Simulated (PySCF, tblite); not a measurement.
**C₄H₈SeSi: geometry, infrared bands and NMR shifts**

What infrared bands and NMR shifts should C₄H₈SeSi (`CC#C[SiH2]C[SeH]`) show?

Computed with tblite 0.8.0 and PySCF 2.14.0, with density-fitted response routines of our own, on a single molecule in the gas phase. Atoms count from 0, in the outputs and in this text.

## (1) The molecule as given

14 atoms, charge 0, multiplicity 1; geometry from: force field or distance geometry start.

Bonds of the start (Å): C0–C1 1.47, C1–C2 1.20, C2–Si3 1.82, Si3–C4 1.87, C4–Se5 1.95, C0–H6 1.11, C0–H7 1.10, C0–H8 1.11, Si3–H9 1.46, Si3–H10 1.48, C4–H11 1.11, C4–H12 1.11, Se5–H13 1.53.

## (2) Geometry optimisation with GFN2-xTB

What the job is given:

```
{"job": {"kind": "relax", "xc": "GFN2-xTB", "basis": "xTB"}, "charge": 0, "multiplicity": 1}
C      2.424400    -1.018700    -1.969200
C      1.578600    -0.464800    -0.906500
C      0.906300    -0.022600    -0.011200
Si    -0.142200     0.666800     1.302900
C     -1.941300     0.320400     0.946000
Se    -2.458400     1.238700    -0.699900
H      3.316400    -0.377100    -2.102300
H      2.733000    -2.043100    -1.701100
H      1.841000    -1.037300    -2.912900
H      0.072400     2.108600     1.418800
H      0.215800     0.017100     2.583100
H     -2.097000    -0.773000     0.818000
H     -2.569000     0.691900     1.788900
H     -3.880600     0.692700    -0.581800
```

Run with:

```sh
$ OMP_NUM_THREADS=1 python probes_run.py task.json out
```

The driver reads the jobs from task.json and runs them one after another.

Standard output:

```text
step      E/eV     max force
  0    -475.07649    1.256
  1    -475.16077    0.933
  2    -475.16556    2.829
  3    -475.20171    0.700
  4    -475.20729    0.156
  5    -475.21045    0.150
  6    -475.21373    0.200
  7    -475.21513    0.127
  8    -475.21598    0.056
  9    -475.21631    0.048
 10    -475.21670    0.066
 11    -475.21713    0.073
 12    -475.21750    0.066
 13    -475.21770    0.036
 14    -475.21781    0.029
 15    -475.21789    0.028
 16    -475.21797    0.020
 17    -475.21802    0.016
 18    -475.21805    0.015
 19    -475.21808    0.016
 20    -475.21812    0.016
 21    -475.21815    0.016
 22    -475.21820    0.017
 23    -475.21825    0.020
 24    -475.21831    0.024
 25    -475.21835    0.018
 26    -475.21839    0.015
 27    -475.21844    0.024
 28    -475.21851    0.030
 29    -475.21859    0.026
 30    -475.21868    0.030
 31    -475.21875    0.028
 32    -475.21879    0.019
 33    -475.21883    0.016
 34    -475.21886    0.015
 35    -475.21889    0.021
 36    -475.21893    0.024
 37    -475.21898    0.018
 38    -475.21901    0.011
 39    -475.21903    0.012
 40    -475.21904    0.012
 41    -475.21906    0.015
 42    -475.21908    0.016
 43    -475.21911    0.011
 44    -475.21913    0.011
 45    -475.21915    0.012
 46    -475.21917    0.015
 47    -475.21919    0.012
 48    -475.21920    0.008
```

Step by step: (not every step is listed)

```csv
step,energy from step 0 (eV),largest force (eV/Å)
0,0.0000,1.2557
1,-0.0843,0.9331
2,-0.0891,2.8286
3,-0.1252,0.7004
4,-0.1308,0.1563
5,-0.1340,0.1497
6,-0.1372,0.2004
7,-0.1386,0.1271
8,-0.1395,0.0564
11,-0.1406,0.0732
14,-0.1413,0.0291
17,-0.1415,0.0155
20,-0.1416,0.0155
23,-0.1418,0.0202
26,-0.1419,0.0149
29,-0.1421,0.0260
32,-0.1423,0.0186
35,-0.1424,0.0215
38,-0.1425,0.0115
41,-0.1426,0.0151
43,-0.1426,0.0107
44,-0.1426,0.0114
45,-0.1427,0.0121
46,-0.1427,0.0151
47,-0.1427,0.0120
48,-0.1427,0.0079
```

Distances of close pairs at the start and the end, largest changes first:

```csv
bond,before (Å),after (Å),change (Å)
Se5–H13,1.528,1.454,-0.074
Si3–C4,1.867,1.915,+0.048
C4–H12,1.115,1.089,-0.026
C2–Si3,1.817,1.841,+0.024
C4–H11,1.112,1.089,-0.023
C0–C1,1.467,1.444,-0.023
C0–H8,1.110,1.090,-0.020
C0–H6,1.107,1.090,-0.017
```

The final coordinates are the input of the step that follows.

## (3) Vibrational analysis with GFN2-xTB

What the job is given:

```
{"job": {"kind": "ir", "xc": "GFN2-xTB", "basis": "xTB"}, "charge": 0, "multiplicity": 1}
C      2.392605    -1.011062    -1.972261
C      1.600205    -0.472256    -0.892128
C      0.946195    -0.023361     0.016383
Si    -0.093574     0.687161     1.358687
C     -1.922783     0.290393     0.953862
Se    -2.472513     1.175024    -0.715343
H      3.277209    -0.393278    -2.126610
H      2.706097    -2.027830    -1.735462
H      1.805557    -1.024976    -2.890288
H      0.078540     2.142130     1.422529
H      0.203618     0.040036     2.642712
H     -2.078559    -0.778801     0.818579
H     -2.582880     0.649914     1.741835
H     -3.860396     0.746433    -0.649639
```

Standard output:

```text
mode    cm-1     km/mol
  1      22.1      1.27
  2      24.1      0.39
  3      77.6      4.36
  4     131.6      0.44
  5     147.1      2.54
  6     171.7      8.73
  7     238.0     15.76
  8     313.2      0.14
  9     323.7      3.08
 10     449.0     45.95
 11     522.2     63.83
 12     550.2     17.47
 13     595.2     21.58
 14     662.0     63.98
 15     670.8    101.23
 16     743.0    174.86
 17     765.3    265.71
 18     789.2    185.13
 19    1014.1      5.38
 20    1014.4      5.95
 21    1029.8     16.34
 22    1113.6      5.74
 23    1123.1     10.49
 24    1381.5      3.71
 25    1414.2     17.94
 26    1445.9      6.74
 27    1446.6      7.27
 28    1988.4    517.69
 29    2216.7    422.90
 30    2231.8    242.24
 31    2320.2    248.98
 32    2975.3     17.42
 33    2977.7     27.16
 34    3002.6     16.42
 35    3004.4     17.70
 36    3010.5     17.79
```

Which atoms move in the most intense modes:

```csv
cm⁻¹,km/mol,atoms
671,101.2,"H10 36 %, C4 21 %, H11 14 %, H12 13 %"
743,174.9,"H9 25 %, C4 19 %, H11 18 %, H10 14 %"
765,265.7,"H10 46 %, H9 42 %"
789,185.1,"C4 31 %, H13 31 %, Si3 18 %"
1988,517.7,H13 99 %
2217,422.9,H10 93 %
2232,242.2,H9 93 %
2320,249.0,"C1 53 %, C2 46 %"
```

## (4) NMR shieldings: PBE0/pcSseg-1

The job, as its differences from that of step 3:

```diff
@@ -1,2 +1,2 @@
-{"job": {"kind": "ir", "xc": "GFN2-xTB", "basis": "xTB"}, "charge": 0, "multiplicity": 1}
+{"job": {"kind": "nmr", "xc": "PBE0", "basis": "pcSseg-1"}, "charge": 0, "multiplicity": 1}
 C      2.392605    -1.011062    -1.972261
```

Level: GIAO PBE0/pcSseg-1 NMR shielding, non-relativistic, gas phase.

Standard output:

```text
coarse grid: 54240 points
cycle   1  E = -2847.2908093117  dE = -5.595e-01  |g| = 7.605e-01  |ddm| = 3.716e+00
cycle   2  E = -2847.2871472530  dE =  3.662e-03  |g| = 5.568e-01  |ddm| = 1.002e+00
cycle   3  E = -2847.3297877403  dE = -4.264e-02  |g| = 2.379e-01  |ddm| = 6.472e-01
cycle   4  E = -2847.3421820757  dE = -1.239e-02  |g| = 9.208e-02  |ddm| = 2.253e-01
cycle   5  E = -2847.3442207779  dE = -2.039e-03  |g| = 1.594e-02  |ddm| = 8.198e-02
cycle   6  E = -2847.3442841192  dE = -6.334e-05  |g| = 4.920e-03  |ddm| = 1.782e-02
cycle   7  E = -2847.3442906363  dE = -6.517e-06  |g| = 9.750e-04  |ddm| = 5.652e-03
final grid: 112808 points
cycle   8  E = -2847.3443112487  dE =  6.934e-08  |g| = 1.121e-03  |ddm| = 3.029e-03
cycle   9  E = -2847.3443110111  dE =  2.376e-07  |g| = 1.462e-03  |ddm| = 2.974e-03
cycle  10  E = -2847.3443115676  dE = -5.566e-07  |g| = 2.708e-04  |ddm| = 1.623e-03
cycle  11  E = -2847.3443115858  dE = -1.819e-08  |g| = 4.810e-05  |ddm| = 2.240e-04
cycle  12  E = -2847.3443115864  dE = -6.166e-10  |g| = 9.116e-06  |ddm| = 4.783e-05
converged SCF energy = -2847.3443115864

GIAO shielding tensors (ppm)
atom      isotropic    diamagn.    paramagn.     s11        s22        s33       span
  0 C      180.811     251.256     -70.445    172.204    172.454    197.774     25.569
  1 C       70.220     274.184    -203.963    -27.509    -24.523    262.694    290.203
  2 C      106.831     257.197    -150.366     21.508     29.523    269.464    247.956
  3 Si     415.608     881.375    -465.767    392.436    405.790    448.597     56.162
  4 C      179.491     252.878     -73.387    170.597    178.782    189.093     18.496
  5 Se    1876.996    2998.521   -1121.526   1523.943   1688.970   2418.075    894.132
  6 H       29.594      26.453       3.141     24.544     27.753     36.484     11.939
  7 H       29.631      27.581       2.050     24.619     27.713     36.559     11.940
  8 H       29.544      29.418       0.126     24.283     28.517     35.831     11.548
  9 H       27.294      28.963      -1.669     23.844     25.603     32.435      8.591
 10 H       27.099      29.060      -1.960     23.045     25.255     32.998      9.952
 11 H       29.577      32.201      -2.624     23.231     27.786     37.715     14.484
 12 H       29.940      29.586       0.354     22.131     28.785     38.904     16.774
 13 H       29.529      30.048      -0.519     19.560     25.739     43.289     23.729
```

Wall time 23 s (1 thread of Arm Neoverse V2, shared host); peak memory 0.75 GiB.

Shifts follow as δ = σ(reference) − σ, with reference shieldings (ppm) from runs at the same level and on the same kind of geometry: 1H TMS 31.72, 13C TMS 186.9, 29Si TMS 349.2, 77Se Me2Se 1758. The references are single molecules in the gas phase. Atoms listed in one row are averaged.

```csv
atoms,environment,σ (ppm),δ (ppm)
C1,alkyne carbon,70.2,116.7
C2,alkyne carbon,106.8,80.1
C4,sp3 CH2 bonded to Se and Si,179.5,7.4
C0,propargylic methyl carbon,180.8,6.1
"H9, H10",hydrogen on a silicon bonded to 2 C,27.20,4.52
H13,hydrogen on a selenium bonded to C,29.53,2.19
"H6, H7, H8",hydrogen on a propargylic methyl carbon,29.59,2.13
"H11, H12",hydrogen on an sp3 CH2 bonded to Se and Si,29.76,1.96
Si3,"silicon bonded to 2 C, 2 H",415.6,-66.4
Se5,"selenium bonded to C, H",1877,-119
```

The run also stored atomic charges by several schemes (e):

```csv
atoms,Mulliken,IAO,Hirshfeld,ESP fit
C0,-0.16,-0.44,-0.09,-0.50
C1,-0.12,0.02,-0.02,0.24
C2,-0.42,-0.39,-0.19,-0.48
Si3,0.71,0.79,0.35,0.66
C4,-0.59,-0.65,-0.18,-0.68
Se5,-0.18,0.00,-0.02,-0.19
```

Mayer bond orders: C0–C1 1.18, C1–C2 2.52, C2–Si3 1.02, Si3–C4 0.86, C4–Se5 1.03.

## (5) Outcome

```
                                                              quantity                       value
                             strongest single infrared mode (GFN2-xTB)       1988 cm⁻¹, 518 km/mol
                                          zero-point energy (GFN2-xTB)               59.9 kcal/mol
                                13C shifts against TMS (PBE0/pcSseg-1)   116.7, 80.1, 7.4, 6.1 ppm
1H shifts against TMS (PBE0/pcSseg-1, means over atoms taken as alike)  4.52, 2.19, 2.13, 1.96 ppm
                               29Si shifts against TMS (PBE0/pcSseg-1)                   -66.4 ppm
                             77Se shifts against Me2Se (PBE0/pcSseg-1)                    -119 ppm
```

In words: Relaxing lowered the energy by 0.143 eV in 48 steps; the close pair that moved most is Se5–H13, from 1.528 to 1.454 Å. All 36 modes are real, so the xTB geometry is a minimum. The strongest single mode, at 1988 cm⁻¹, moves mainly H13. Unscaled tight-binding wavenumbers are off by several per cent, some by more. Its intensities can rank the bands wrongly. At PBE0/pcSseg-1: Shielding is most anisotropic at Se5 (span 894 ppm, paramagnetic term -1122 ppm). Spin-orbit coupling is left out, which matters for shieldings and couplings at and beside the heavy atoms.
